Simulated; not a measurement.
**SrZrO2: one candidate of a structure search**

Where does this trial cell of SrZrO2 go when cell and atoms are let free?

Program: an electronic-structure code. Level of theory: DFT PBE, scalar-relativistic, plane waves, PAW. These are calculated values, not measurements.

**1. Starting point**

It takes space group Amm2 (No. 38, orthorhombic). Conventional cell: a = 5.401 Å, b = 7.134 Å, c = 6.740 Å, α = 90.00°, β = 90.00°, γ = 90.00°. Sr (site symmetry mm2) has 2 O at 2.25 Å in its first shell of neighbours. Zr (site symmetry mm2) is surrounded by 2 Sr at 2.74 Å. Around O (site symmetry m) lie 1 Sr at 2.25 Å.

Structure file:

```cif
data_structure
_symmetry_space_group_name_H-M 'Amm2'
_symmetry_Int_Tables_number 38
_cell_length_a 5.4010
_cell_length_b 7.1345
_cell_length_c 6.7401
_cell_angle_alpha 90.000
_cell_angle_beta 90.000
_cell_angle_gamma 90.000
_cell_volume 259.72
loop_
_atom_site_label
_atom_site_type_symbol
_atom_site_symmetry_multiplicity
_atom_site_Wyckoff_symbol
_atom_site_fract_x
_atom_site_fract_y
_atom_site_fract_z
_atom_site_occupancy
Sr1 Sr 2 b 0.50000 0.00000 0.88431 1
Zr1 Zr 2 a 0.00000 0.00000 0.94964 1
O1 O 4 e 0.50000 0.77492 0.54892 1
```

Recipe of the guess: random cell by space group and Wyckoff sites (Amm2, No. 38). The dimensions are guesses.

**2. The guess as it stands, on a coarse mesh**

The input, input.yaml:

```yaml
crystal:
  lattice:
    - [5.40102799, 0.0, 0.0]
    - [0.0, 3.56723012, 3.37005769]
    - [0.0, -3.56723012, 3.37005769]
  atoms:
    - { symbol: Sr, position: [0.5, 0.88430629, 0.88430629] }
    - { symbol: Zr, position: [0.0, 0.94963787, 0.94963787] }
    - { symbol: O, position: [0.5, 0.32383651, 0.77399949] }
    - { symbol: O, position: [0.5, 0.77399949, 0.32383651] }
basis:
  ecutwfc: 420
kpoints:
  mp_grid: { grid: [4, 4, 4] }
hamiltonian:
  xc: pbe
scf:
  occupations: { method: gaussian, width: 0.1 }
  lower_state_search: "off"
output:
  forces: true
  stress: true
  eigenvalues: true
```

Run with:

```bash
$ dft run input.yaml --threads 1 --pin off --max-ram 2560MiB --backend cpu --events-out ev --progress --plain --runs-dir out
```

What it wrote (excerpt; [...] marks lines left out):

```text
Warning: RAYON_NUM_THREADS=1 ignored (pool sized by the plan → 1); use --threads N
[...]
Pseudopotentials: kind: paw
Pseudopotential: Sr, paw, valence charge 10, recommended cutoff 420 eV (normal), Sr.paw
Pseudopotential: Zr, paw, valence charge 12, recommended cutoff 420 eV (normal), Zr.paw
Pseudopotential: O, paw, valence charge 6, recommended cutoff 420 eV (normal), O.paw
Functional definition: PBE
[...]
Crystal: 4 atoms, lattice volume = 129.860 Å³
Basis set: ecut = 420 eV, 2519 PW (Γ), exchange–correlation on 80×72×72 points (8 copies of the dense FFT grid, shifted against one another)
Bands: 21, of which v1, the nominal top of the filled ones, is band 17 counted from 1 (16 counted from 0)
Symmetry: 4 space group operations
[...]
SCF converged after 10 iterations
Free energy (F): -8853.977055 eV
[...]
E sigma→0 (E₀):  -8853.959258 eV
Entropy (-TS):   -0.035593 eV (-8.898 meV/atom)
Fermi energy:    2.800171 eV
[...]
--- Forces (eV/Å), atoms counted from 1 ---
  atom   1  Sr     0.00000000    -0.00000000    -2.95311645
  atom   2  Zr     0.00000000     0.00000000     1.45499535
  atom   3  O      0.00000000    -0.16450433     0.74906061
  atom   4  O      0.00000000     0.16450433     0.74906061
[...]
--- Stress (GPa, compression-positive) ---
        0.980923       0.000000       0.000000
        0.000000      -5.007492      -0.000000
        0.000000      -0.000000      -3.152812
  P = ⅓ Tr σ = -2.3931 GPa (-23.931 kbar)
--- Band table (eV; the first three rows and the last of 21) ---
[... band rows left out ...]
[...]
```

Run time: 7 s. Hardware: 1 thread of Arm Neoverse V1, shared host; peak memory 0.34 GiB.

Read-out: pressure -2.4 GPa, largest force 2.95 eV/Å, gap on this mesh none (metal). A cheap, loose relaxation comes first.

(Continued in part 2 of 3.)
